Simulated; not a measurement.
Runs of the program on CsLiCr2Te2S3. It takes space group Pm (No. 6, monoclinic). Conventional cell: a = 7.057 Å, b = 3.981 Å, c = 9.084 Å, α = 90.00°, β = 107.12°, γ = 90.00°. Cs (site symmetry m) has 3 S at 3.44 to 3.50 Å and 1 Te at 3.93 Å as nearest neighbours. Li (site symmetry m) has 3 S at 2.21 to 2.30 Å as nearest neighbours. Cr (site symmetry m) is surrounded by 5 S at 2.47 to 2.63 Å and 1 Te at 2.79 Å and 2 Li at 2.81 Å. Cr (site symmetry m) has 2 S at 2.34 to 2.50 Å as nearest neighbours. Te (site symmetry m) is surrounded by 3 Cr at 2.76 to 2.79 Å. Te (site symmetry m) is surrounded by 1 S at 2.48 Å and 2 Cr at 2.80 Å. Around S (site symmetry m) lie 2 Li at 2.21 Å and 1 Te at 2.48 Å and 1 Cr at 2.51 Å. S (site symmetry m) has 3 Cr at 2.34 to 2.47 Å and 1 Li at 2.63 Å as nearest neighbours. The cell was built by a generator and needn't be a form met in nature.

| task | level | cell | k mesh | target pressure (GPa) | points for each segment of the path | gap on the mesh (eV) | pressure (GPa) | moment (μB) | relaxed volume (Å³/atom) | largest force (eV/Å) |
| --- | --- | --- | --- | --- | --- | --- | --- | --- | --- | --- |
| single point | PBE | as given | 4 × 7 × 3 | - | - | 0.48 | 0.0 | 6.00 | - | 0.01 |
| relaxation of cell and atoms | PBEsol+D3(BJ) | relaxed | 3 × 5 × 3 | - | - | 0.31 | 0.0 | 5.99 | 23.63 | 0.01 |
| relaxation of cell and atoms | PBE | relaxed to 5 GPa | 3 × 5 × 3 | 5 | - | 0.32 | 5.0 | 5.99 | - | 0.01 |
| relaxation of cell and atoms | PBE | relaxed to 20 GPa | 3 × 5 × 3 | 20 | - | none | 20.0 | (b) | - | 0.01 |
| relaxation of cell and atoms | revPBE | relaxed | 3 × 5 × 3 | - | - | 0.63 | 0.0 | 6.00 | (c) | 0.01 |
| single point | PBE | atoms moved at random, drawn with an rms of 0.05 Å | 4 × 7 × 3 | - | - | 0.41 | 0.3 | 6.00 | - | 0.56 |
| band structure | PBEsol | as given | 4 × 7 × 3 | - | 10 | (a) | -2.2 | 6.00 | - | 0.33 |

Alike in all rows: potentials or basis built-in PAW; spin collinear, ferromagnetic start; cutoff (eV) 420; smearing fermi-dirac 0.05 eV.

Task: Estimate the missing entries.

Result: (a) 0.43; (b) 0.18; (c) 28.56.

Caveats: spin-orbit coupling is left out, which moves the levels of the heavy elements (some runs); only a ferromagnetic start was run, and an antiferromagnetic order may lie lower in energy (some runs); odd divisions of the mesh miss points on the zone boundary, where band edges often lie, so the gap on the mesh can be too wide (some runs); the plane-wave basis is chosen anew once the cell has moved, so the energies of steps on either side of that aren't comparable (some runs); the PAW data sets come from PBE, with cores solved anew for the run's functional, which leaves a small shift of forces and pressure (some runs); the volume moved by over 15 % (some runs); the starting moments weren't kept (some runs).

A k mesh can miss the band edges, and the runs leave out spin-orbit coupling on Cs, Te.

A gap of «none» marks a metal or a gap under the smearing width.

Wall-clock times with 9 atoms in the input: PBE single point (2 runs), 35 to 57 s each; PBEsol band structure, 66 s; revPBE cell relaxation, 71 s; PBEsol+D3(BJ) cell relaxation, 1.7 min; PBE cell relaxation (2 runs), 97 s to 2.2 min each. They ran on 8 threads of Arm Neoverse V1 or Arm Neoverse V2. Launch command: `dft run input.yaml --threads 8 --pin off --max-ram 20480MiB --backend cpu --events-out ev --progress --plain --runs-dir out`. This isn't a like-for-like benchmark. The hosts were shared, and the program was a development build.
